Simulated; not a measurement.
# KGa2I2: one candidate of a structure search, part 3 of 3

Aim: relax a trial structure of KGa2I2 and see where it ends.

DFT PBE, scalar-relativistic, plane waves, PAW. The steps go on from the part before.

### 4 Final relaxation

The end of the coarse run is made exact in the group found at a tolerance of 0.06 Å and reduced to its primitive cell.

input.yaml reads:

```yaml
crystal:
  lattice:
    - [4.2617721264, 0.0, 0.0]
    - [0.0, 4.2617721264, 0.0]
    - [0.0, 0.0, 10.5964233503]
  atoms:
    - { symbol: K, position: [0.5, 0.5, 0.5] }
    - { symbol: Ga, position: [0.0, 0.0, 0.0] }
    - { symbol: Ga, position: [0.5, 0.5, 0.0] }
    - { symbol: I, position: [0.5, 0.0, 0.2558642254] }
    - { symbol: I, position: [0.0, 0.5, 0.7441357746] }
basis:
  ecutwfc: 420
kpoints:
  mp_grid: { grid: [10, 10, 4] }
hamiltonian:
  xc: pbe
scf:
  occupations: { method: gaussian, width: 0.1 }
output:
  forces: true
  stress: true
  eigenvalues: true
  write_density: true
  write_potential: true
  elf: true
  volumetric_format: npy
relax:
  adjacent_minimum: "off"
  f_tol: 0.01
  max_steps: 80
  cell: { stress_tol: 0.05 }
```

Started as:

```bash
$ dft run input.yaml --threads 1 --pin off --max-ram 2560MiB --backend cpu --events-out ev --progress --plain --runs-dir out
```

The log of the run:

```text
Warning: RAYON_NUM_THREADS=1 ignored (pool sized by the plan → 1); use --threads N
Engine: dft, x86_64-unknown-linux-gnu
Pseudopotentials: kind: paw
Pseudopotential: K, paw, valence charge 9, recommended cutoff 420 eV (normal), K.paw
Pseudopotential: Ga, paw, valence charge 13, recommended cutoff 420 eV (normal), Ga.paw
Pseudopotential: I, paw, valence charge 17, recommended cutoff 420 eV (normal), I.paw
Functional definition: PBE
  parameter kappa = 0.804
  parameter beta = 0.06672455060314922
  exchange = pbe_x(kappa = kappa, mu = beta*pi^2/3)
  correlation = pbe_c(beta = beta)
Crystal: 5 atoms, lattice volume = 192.460 Å³
Basis set: ecut = 420 eV, 3747 PW (Γ), exchange–correlation on 60×60×144 points (8 copies of the dense FFT grid, shifted against one another)
Bands: 42, of which v1, the nominal top of the filled ones, is band 35 counted from 1 (34 counted from 0)
Symmetry: 8 space group operations
Space group: P-4m2 (ITA 115), of the structure as read, at distance tolerance 5.8e-5 Å
k-points: 63 of 400 (time reversal used)
Non-local potential: K, projectors of the file, l = 0: 3, l = 1: 2, l = 2: 2
Non-local potential: Ga, projectors of the file, l = 0: 2, l = 1: 2, l = 2: 3, l = 3: 1
Non-local potential: I, projectors of the file, l = 0: 2, l = 1: 2, l = 2: 2, l = 3: 2
PAW form: soft (Blöchl's): semilocal exchange-correlation on the pseudo side does not see the compensation charge
PAW one-centre angular grid: K, 110 points (default); XC on 64 Gauss nodes
PAW one-centre angular grid: Ga, 590 points (default); XC on 64 Gauss nodes
PAW one-centre angular grid: I, 590 points (default); XC on 64 Gauss nodes
Initial density: superposition of atomic densities (neutral atoms: chi_scale 0, normalization atom), corrected by the library's trained network
Initial wavefunctions: pseudopotential atomic-orbital guess
Functional: x = pbe(κ = 0.804, μ = 0.2195149727645171), c = pbe(β = 0.06672455060314922)
SCF iter   1: F=—  HF=-24132.140704 eV  |F-HF|=—  |Δ(HF+E_count)|=         —  Δρ=1.10e-3  dr2=3.18e-3  ethr=1.77e-3  ⟨swp⟩=9.9  Hψ=12158  notcnv=0  defer=3
preconditioner: auto → LDOS  [insulator: Δε(μ)=0.128 eV  Ē_g=13.625 eV  σ=0.100 eV  W_gap=0.62  n_scr=38 (ndim 8)  ℏωp=18.4 eV  f_vac=0.183  D(μ)=0.55/eV (n_scr^D=2)  ε∞_Penn≈2.8  β→1.0]
SCF iter   2: F=—  HF=-24132.139572 eV  |F-HF|=—  |Δ(HF+E_count)|=   1.13e-3  Δρ=5.30e-4  dr2=9.62e-4  ethr=4.61e-6  ⟨swp⟩=2.0  Hψ=5348  notcnv=0  defer=10
SCF iter   3: F=—  HF=-24132.139433 eV  |F-HF|=—  |Δ(HF+E_count)|=   1.39e-4  Δρ=2.73e-4  dr2=4.99e-4  ethr=1.39e-6  ⟨swp⟩=2.0  Hψ=3996  notcnv=0  defer=10
SCF iter   4: F=—  HF=-24132.139308 eV  |F-HF|=—  |Δ(HF+E_count)|=   1.26e-4  Δρ=8.37e-5  dr2=1.48e-5  ethr=7.24e-7  ⟨swp⟩=2.0  Hψ=3982  notcnv=0  defer=10
SCF iter   5: F=—  HF=-24132.139287 eV  |F-HF|=—  |Δ(HF+E_count)|=   2.05e-5  Δρ=2.70e-5  dr2=4.26e-6  ethr=2.14e-8  ⟨swp⟩=2.0  Hψ=4595  notcnv=0  defer=10
SCF iter   6: F=—  HF=-24132.139287 eV  |F-HF|=—  |Δ(HF+E_count)|=   6.08e-7  Δρ=9.01e-6  dr2=1.33e-7  ethr=6.17e-9  ⟨swp⟩=2.8  Hψ=4513  notcnv=0  defer=10
SCF iter   7: F=-24132.139287 eV  HF=-24132.139287 eV  |F-HF|=4.63e-9  |Δ(HF+E_count)|=   5.58e-8  Δρ=2.83e-6  dr2=1.80e-8  ethr=1.45e-10  ⟨swp⟩=14.9  Hψ=19623  notcnv=0
SCF 1 converged in 7 iterations: F = -24132.139287 eV  dr2 = 1.80e-8
relax step   1: F+E_penalty+E_count = -24132.13928665 eV  Δ(F+E_penalty+E_count) = +0.000e0 eV  max|allowed force component| = 2.666e-2 eV/Å  Δτ_max = 0.0000 Å  P = -0.001 GPa  Ω = 192.460 Å³  (7 SCF iters, dr2 threshold 1.00e-7 eV, accepted)
Crystal: 5 atoms, lattice volume = 192.120 Å³
Basis set: ecut = 420 eV, 3731 PW (Γ), exchange–correlation on 60×60×144 points (8 copies of the dense FFT grid, shifted against one another)
Initial density: handed on by an earlier stage of this run
Initial wavefunctions: those handed on with the density
iter 1 solved again at ethr=2.30e-7 eV; its pass at ethr=3.10e-3 eV (dr2=1.59e-4 eV) is discarded
SCF iter   1: F=—  HF=-24132.140651 eV  |F-HF|=—  |Δ(HF+E_count)|=         —  Δρ=2.17e-4  dr2=1.25e-4  ethr=2.30e-7  ⟨swp⟩=3.0  Hψ=14525  notcnv=0
preconditioner: auto → LDOS  [insulator: Δε(μ)=0.137 eV  Ē_g=13.641 eV  σ=0.100 eV  W_gap=0.65  n_scr=38 (ndim 8)  ℏωp=18.4 eV  f_vac=0.180  D(μ)=0.51/eV (n_scr^D=2)  ε∞_Penn≈2.8  β→1.0]
SCF iter   2: F=—  HF=-24132.140697 eV  |F-HF|=—  |Δ(HF+E_count)|=   4.58e-5  Δρ=2.07e-4  dr2=2.81e-4  ethr=1.82e-7  ⟨swp⟩=3.0  Hψ=5184  notcnv=0  recentre
SCF iter   3: F=—  HF=-24132.140637 eV  |F-HF|=—  |Δ(HF+E_count)|=   5.99e-5  Δρ=7.07e-5  dr2=2.59e-5  ethr=1.82e-7  ⟨swp⟩=2.5  Hψ=4860  notcnv=0
SCF iter   4: F=—  HF=-24132.140617 eV  |F-HF|=—  |Δ(HF+E_count)|=   2.03e-5  Δρ=9.63e-6  dr2=2.03e-7  ethr=3.75e-8  ⟨swp⟩=2.0  Hψ=3072  notcnv=0
SCF iter   5: F=-24132.140617 eV  HF=-24132.140617 eV  |F-HF|=1.30e-8  |Δ(HF+E_count)|=   1.23e-7  Δρ=3.53e-6  dr2=1.79e-8  ethr=1.79e-10  ⟨swp⟩=11.9  Hψ=19880  notcnv=0
SCF 2 converged in 5 iterations: F = -24132.140617 eV  dr2 = 1.79e-8
relax step   2: F+E_penalty+E_count = -24132.14061701 eV  Δ(F+E_penalty+E_count) = -1.330e-3 eV  max|allowed force component| = 2.560e-3 eV/Å  Δτ_max = 0.0041 Å  P = -0.027 GPa  Ω = 192.120 Å³  energy of the carried Pulay correction = +3.068e-5 eV  (5 SCF iters, dr2 threshold 1.24e-7 eV, accepted)
Crystal: 5 atoms, lattice volume = 191.373 Å³
Basis set: ecut = 420 eV, 3699 PW (Γ), exchange–correlation on 60×60×144 points (8 copies of the dense FFT grid, shifted against one another)
iter 1 solved again at ethr=2.86e-7 eV; its pass at ethr=3.10e-3 eV (dr2=1.97e-4 eV) is discarded
SCF iter   1: F=—  HF=-24132.141229 eV  |F-HF|=—  |Δ(HF+E_count)|=         —  Δρ=2.08e-4  dr2=1.52e-4  ethr=2.86e-7  ⟨swp⟩=3.0  Hψ=14387  notcnv=0
preconditioner: auto → LDOS  [insulator: Δε(μ)=0.146 eV  Ē_g=13.649 eV  σ=0.100 eV  W_gap=0.68  n_scr=38 (ndim 8)  ℏωp=18.4 eV  f_vac=0.178  D(μ)=0.48/eV (n_scr^D=2)  ε∞_Penn≈2.8  β→1.0]
SCF iter   2: F=—  HF=-24132.141227 eV  |F-HF|=—  |Δ(HF+E_count)|=   1.49e-6  Δρ=1.19e-4  dr2=7.48e-5  ethr=2.21e-7  ⟨swp⟩=2.2  Hψ=3986  notcnv=0
SCF iter   3: F=—  HF=-24132.141193 eV  |F-HF|=—  |Δ(HF+E_count)|=   3.41e-5  Δρ=2.74e-5  dr2=2.94e-6  ethr=1.08e-7  ⟨swp⟩=2.9  Hψ=4993  notcnv=0
SCF iter   4: F=—  HF=-24132.141188 eV  |F-HF|=—  |Δ(HF+E_count)|=   4.66e-6  Δρ=9.10e-6  dr2=9.22e-7  ethr=4.26e-9  ⟨swp⟩=2.1  Hψ=4866  notcnv=0
SCF iter   5: F=—  HF=-24132.141188 eV  |F-HF|=—  |Δ(HF+E_count)|=   1.32e-7  Δρ=3.31e-6  dr2=3.82e-8  ethr=1.34e-9  ⟨swp⟩=2.0  Hψ=3072  notcnv=0
SCF iter   6: F=-24132.141188 eV  HF=-24132.141188 eV  |F-HF|=1.69e-9  |Δ(HF+E_count)|=   2.02e-8  Δρ=9.65e-7  dr2=1.39e-9  ethr=2.27e-11  ⟨swp⟩=10.3  Hψ=16850  notcnv=0
SCF 3 converged in 6 iterations: F = -24132.141188 eV  dr2 = 1.39e-9
relax step   3: F+E_penalty+E_count = -24132.14118819 eV  Δ(F+E_penalty+E_count) = -5.712e-4 eV  max|allowed force component| = 5.218e-3 eV/Å  Δτ_max = 0.0001 Å  P = -0.022 GPa  Ω = 191.373 Å³  energy of the carried Pulay correction = +9.841e-5 eV  (6 SCF iters, dr2 threshold 1.57e-8 eV, accepted)
Initial wavefunctions: pseudopotential atomic-orbital guess (no wavefunctions were taken with the density)
iter 1 solved again at ethr=1.81e-7 eV; its pass at ethr=3.10e-3 eV (dr2=1.25e-4 eV) is discarded
SCF iter   1: F=—  HF=-24132.139441 eV  |F-HF|=—  |Δ(HF+E_count)|=         —  Δρ=1.03e-4  dr2=6.81e-7  ethr=1.81e-7  ⟨swp⟩=3.3  Hψ=18853  notcnv=0
preconditioner: auto → LDOS  [insulator: Δε(μ)=0.147 eV  Ē_g=13.650 eV  σ=0.100 eV  W_gap=0.69  n_scr=38 (ndim 8)  ℏωp=18.4 eV  f_vac=0.179  D(μ)=0.47/eV (n_scr^D=2)  ε∞_Penn≈2.8  β→1.0]
SCF iter   2: F=—  HF=-24132.141090 eV  |F-HF|=—  |Δ(HF+E_count)|=   1.65e-3  Δρ=1.06e-5  dr2=1.34e-6  ethr=9.86e-10  ⟨swp⟩=3.6  Hψ=5969  notcnv=0
SCF iter   3: F=—  HF=-24132.141089 eV  |F-HF|=—  |Δ(HF+E_count)|=   8.08e-8  Δρ=6.00e-6  dr2=3.28e-7  ethr=9.86e-10  ⟨swp⟩=2.6  Hψ=4874  notcnv=0
SCF iter   4: F=—  HF=-24132.141089 eV  |F-HF|=—  |Δ(HF+E_count)|=   8.83e-9  Δρ=1.92e-6  dr2=1.58e-8  ethr=4.75e-10  ⟨swp⟩=2.0  Hψ=4827  notcnv=0
SCF iter   5: F=—  HF=-24132.141089 eV  |F-HF|=—  |Δ(HF+E_count)|=   1.45e-8  Δρ=5.60e-7  dr2=1.01e-9  ethr=2.29e-11  ⟨swp⟩=2.0  Hψ=4821  notcnv=0
SCF iter   6: F=—  HF=-24132.141089 eV  |F-HF|=—  |Δ(HF+E_count)|=   3.24e-9  Δρ=2.47e-7  dr2=2.00e-10  ethr=1.46e-12  ⟨swp⟩=2.0  Hψ=4133  notcnv=0
SCF iter   7: F=-24132.141089 eV  HF=-24132.141089 eV  |F-HF|=1.46e-11  |Δ(HF+E_count)|=  4.47e-10  Δρ=6.44e-8  dr2=8.46e-12  ethr=1.00e-12  ⟨swp⟩=9.2  Hψ=14754  notcnv=0
SCF 4 converged in 7 iterations: F = -24132.141089 eV  dr2 = 8.46e-12
relax step   4: F+E_penalty+E_count = -24132.14108950 eV  Δ(F+E_penalty+E_count) = +9.869e-5 eV  max|allowed force component| = 5.202e-3 eV/Å  Δτ_max = 0.0000 Å  P = -0.022 GPa  Ω = 191.373 Å³  stress off target by 2.58e-2 GPa  SCF on the basis re-selected at this cell (its energy is not comparable with the rows above)  (7 SCF iters)
basis re-selected at this cell: Δ(F+E_penalty+E_count) = +9.869e-5 eV, ΔP = +0.000 GPa vs the last step (what re-selecting the basis moved, of the pressure what is left beyond the Pulay correction that the steps carried, after the strain that the cell walked since its last selection, with what the two solves' SCF thresholds leave and, on support functions, any second-order correction that the steps lacked; it is no measure of the basis error at this ecutwfc). This SCF's stress stands 2.58e-2 GPa from its target on what of the cell is left free (relax.cell.stress_tol is 5.00e-2 GPa) and its largest allowed force component is 5.20e-3 eV/Å (relax.f_tol is 1.00e-2 eV/Å): within both
SCF converged after 7 iterations
Free energy (F): -24132.141089 eV
Harris-Foulkes:  -24132.141089 eV  (|F-HF|=1.46e-11)
Internal energy: -24132.138726 eV  (E = F + TS)
E sigma→0 (E₀):  -24132.139908 eV
Entropy (-TS):   -0.002364 eV (-0.473 meV/atom)
Fermi energy:    4.751796 eV
--- Per-component energies (eV) ---
  E_band       = -1109.692164
  E_kinetic    = 857.010417
  E_local      = -10338.156633  (includes V_loc(G=0)·N_el)
  E_nonlocal   = 673.230635
  E_hartree    = 4950.548157
  E_xc         = -528.434378
  E_vxc        = -535.601968  (∫ρ·V_xc dr)
  E_paw        = -14381.829757  (= ΣΔE_a)
  E_vpaw       = -1667.270801  (= ΣTr[D̂ρ^β])
  E_aug_tail   = -0.000219  (compensation charges beyond the density's cutoff)
  E_ewald      = -5364.506948
  E_smearing   = -0.002364  (= −TS)
  E_closure    = 0.000000  (closes the sum)
  Σ components = -24132.141089   (vs F -24132.141089, Δ=0.00e0)
--- Forces (eV/Å), atoms counted from 1 ---
  atom   1  K     -0.00000000     0.00000000     0.00000000
  atom   2  Ga    -0.00000000     0.00000000    -0.00000000
  atom   3  Ga     0.00000000     0.00000000     0.00000000
  atom   4  I     -0.00000000     0.00000000    -0.00520223
  atom   5  I      0.00000000    -0.00000000     0.00520223
  max |Σ_I F_I| component: 5.20e-18 eV/Å
--- Stress (GPa, compression-positive) ---
       -0.019795       0.000000      -0.000000
        0.000000      -0.019795       0.000000
       -0.000000       0.000000      -0.025844
  P = ⅓ Tr σ = -0.0218 GPa (-0.218 kbar)
--- Band table (eV; the first three rows and the last of 63) ---
  k-point 0: bands = ["-39.9135", "-39.9135", "-39.9042", "-39.9042", "-39.8978", "-39.8978", "-39.8624", "-39.8624", "-39.8615", "-39.8615", "-26.0982", "-10.2833", "-10.2448", "-10.2099", "-10.1925", "-10.1925", "-10.1181", "-10.1173", "-10.1173", "-10.0393", "-9.9681", "-9.6386", "-9.5997", "-9.5997", "-7.7533", "-7.5577", "-2.9283", "1.4379", "2.4259", "3.0577", "3.0577", "3.2793", "3.2793", "3.3988", "5.6561", "5.6561", "6.2845", "7.2402", "8.5062", "8.6180", "8.9816", "10.2406"]
  k-point 1: bands = ["-39.9135", "-39.9135", "-39.9042", "-39.9042", "-39.8978", "-39.8978", "-39.8624", "-39.8624", "-39.8615", "-39.8615", "-26.0982", "-10.2833", "-10.2449", "-10.2099", "-10.1925", "-10.1925", "-10.1181", "-10.1173", "-10.1173", "-10.0393", "-9.9681", "-9.6390", "-9.5997", "-9.5997", "-7.7290", "-7.5835", "-2.9178", "1.2856", "2.6725", "3.0410", "3.0410", "3.3006", "3.3006", "3.3991", "5.6461", "5.6461", "5.8887", "7.5086", "8.4555", "8.6103", "9.2243", "10.2825"]
  k-point 2: bands = ["-39.9135", "-39.9135", "-39.9042", "-39.9042", "-39.8978", "-39.8978", "-39.8624", "-39.8624", "-39.8615", "-39.8615", "-26.0982", "-10.2833", "-10.2450", "-10.2098", "-10.1925", "-10.1925", "-10.1181", "-10.1173", "-10.1173", "-10.0393", "-9.9681", "-9.6395", "-9.5997", "-9.5997", "-7.6891", "-7.6249", "-2.9073", "1.1697", "2.8995", "3.0266", "3.0266", "3.3196", "3.3196", "3.3994", "5.5758", "5.6361", "5.6361", "7.6830", "8.3677", "8.5882", "9.6933", "10.4949"]
  k-point 62: bands = ["-39.9132", "-39.9132", "-39.9043", "-39.9043", "-39.8980", "-39.8980", "-39.8618", "-39.8618", "-39.8615", "-39.8615", "-26.0872", "-10.2459", "-10.2414", "-10.2109", "-10.2109", "-10.1146", "-10.1103", "-10.1103", "-10.0961", "-10.0718", "-10.0706", "-9.7146", "-9.7146", "-9.5324", "-7.2806", "-7.2806", "-0.2327", "-0.2099", "1.5155", "1.5155", "1.6065", "1.7631", "2.6429", "2.6883", "3.9852", "3.9852", "7.0417", "7.3291", "8.4509", "8.4509", "9.1453", "10.9265"]
--- Relaxed structure (3 steps of the walk, 3 accepted, 1 SCFs on fresh bases) ---
  F+E_penalty+E_count = -24132.14108950 eV   max|allowed force component| = 5.202e-3 eV/Å   (the final SCF, on the basis selected at the relaxed cell)
  cell:  # Å, volume = 191.3733 Å³
    - [4.236418363219028, 0.0, -2.855491796046149e-18]
    - [0.0, 4.236418363219028, 3.980541519023605e-33]
    - [-7.099863401137083e-18, 9.897174660685153e-33, 10.663104933734033]
  atoms:
    - { symbol: K, position: [0.5, 0.5, 0.49999999999999994] }
    - { symbol: Ga, position: [-1.2687323860824536e-33, 2.123968731821026e-34, 1.8175283118833772e-34] }
    - { symbol: Ga, position: [0.5, 0.5, -2.6481536735324493e-34] }
    - { symbol: I, position: [0.5, 1.220152250195056e-34, 0.2562656086199907] }
    - { symbol: I, position: [2.7699920811392737e-20, 0.5, 0.7437343913800093] }
```

Wall time 7.2 min (1 thread of Intel Xeon at 2.50GHz (Skylake/Cascade Lake), shared host); peak memory 0.68 GiB.

Relaxation path:

```csv
step,energy from step 1 (eV/cell),largest force component (eV/Å),pressure (GPa),volume (Å³)
1,0.0000,0.0267,0.00,192.46
2,-0.0013,0.0026,-0.03,192.12
3,-0.0019,0.0052,-0.02,191.37
4,-0.0018,0.0052,-0.02,191.37
```

Step 1 is the start. Step 4 repeats the geometry before it on a plane-wave basis chosen anew for that cell, so its energy need not be comparable with the rows above.

|  | before | after | change |
| --- | --- | --- | --- |
| a (Å) | 4.262 | 4.236 | -0.6 % |
| b (Å) | 4.262 | 4.236 | -0.6 % |
| c (Å) | 10.596 | 10.663 | +0.6 % |
| volume (Å³/atom) | 38.49 | 38.27 | -0.6 % |
| shortest distance (Å) | 3.014 | 2.996 | -0.6 % |
| space group (0.01 Å) | P-4m2 | P-4m2 | same |

The run keeps the 8 symmetry operations of the start, so it could not have lowered the symmetry.

Density in a lattice plane of the grid's cell (edges 4.24 and 10.66 Å, at 0.500 of the third edge), which holds K and Ga and I.

Ten even steps from '0' (0.00 e/Å³) to '9' (51.97 e/Å³):
```
0000000000
0000000000
0000000000
0000000000
3100000001
1000000000
0000000000
0000000000
0000000000
0000000000
0000000000
0000000000
0000000000
0000000000
0000000000
0000000000
0000000000
0000000000
0000000000
0000191000
```
Columns run along the first of these edges and rows up along the second, over one cell in 10 and 20 even steps from the bottom left corner. Atoms in the plane (fractional): K at (0.50, 0.50), Ga at (0.50, 1.00), I at (0.00, 0.74).

ELF in the same plane.

Values, 12 rows by 6 columns:
```
0.13 0.13 0.26 0.28 0.26 0.13
0.64 0.71 0.33 0.06 0.33 0.71
0.58 0.54 0.71 0.06 0.71 0.54
0.60 0.70 0.51 0.03 0.51 0.70
0.66 0.19 0.32 0.78 0.32 0.19
0.02 0.12 0.87 0.51 0.87 0.12
0.00 0.02 0.50 0.78 0.50 0.02
0.00 0.01 0.02 0.03 0.02 0.01
0.00 0.02 0.04 0.06 0.04 0.02
0.01 0.02 0.04 0.06 0.04 0.02
0.10 0.23 0.31 0.28 0.31 0.23
0.12 0.36 0.26 0.59 0.26 0.36
```
Columns run along the first of these edges and rows up along the second, over one cell in 6 and 12 even steps from the bottom left corner. Atoms in the plane (fractional): K at (0.50, 0.50), Ga at (0.50, 1.00), I at (0.00, 0.74).

Both are smooth fields of the valence electrons: close to the nuclei they are not physical.

The highest ELF values outside the cores: 0.78 beside I, off the lines to its neighbours, 1.4 Å from I.

### 5 What came out

What follows sums up all 3 parts. Changes of volume or cell count from the first structure of part 1.

```
                              quantity                                                                       value
symmetry at the end (tolerance 0.05 Å)                                                 space group P-4m2 (No. 115)
                     conventional cell  a = 4.236 Å, b = 4.236 Å, c = 10.663 Å, α = 90.00°, β = 90.00°, γ = 90.00°
                                volume                                                               38.27 Å³/atom
              energy over the elements                                                               -0.50 eV/atom
                       gap on the mesh                                                                none (metal)
```

In words: The space group P-4m2 (No. 115) is kept, and the volume per atom grows by 42.3 % from the first guess. A negative formation energy is needed for stability but isn't enough; other structures and compounds were not set against it here. No finished test with a distortion of lower symmetry is shown, so the end may be a saddle point. Spin-orbit coupling is left out for I. Spin polarisation is off in the runs that give these values; a magnetic solution could lie lower.
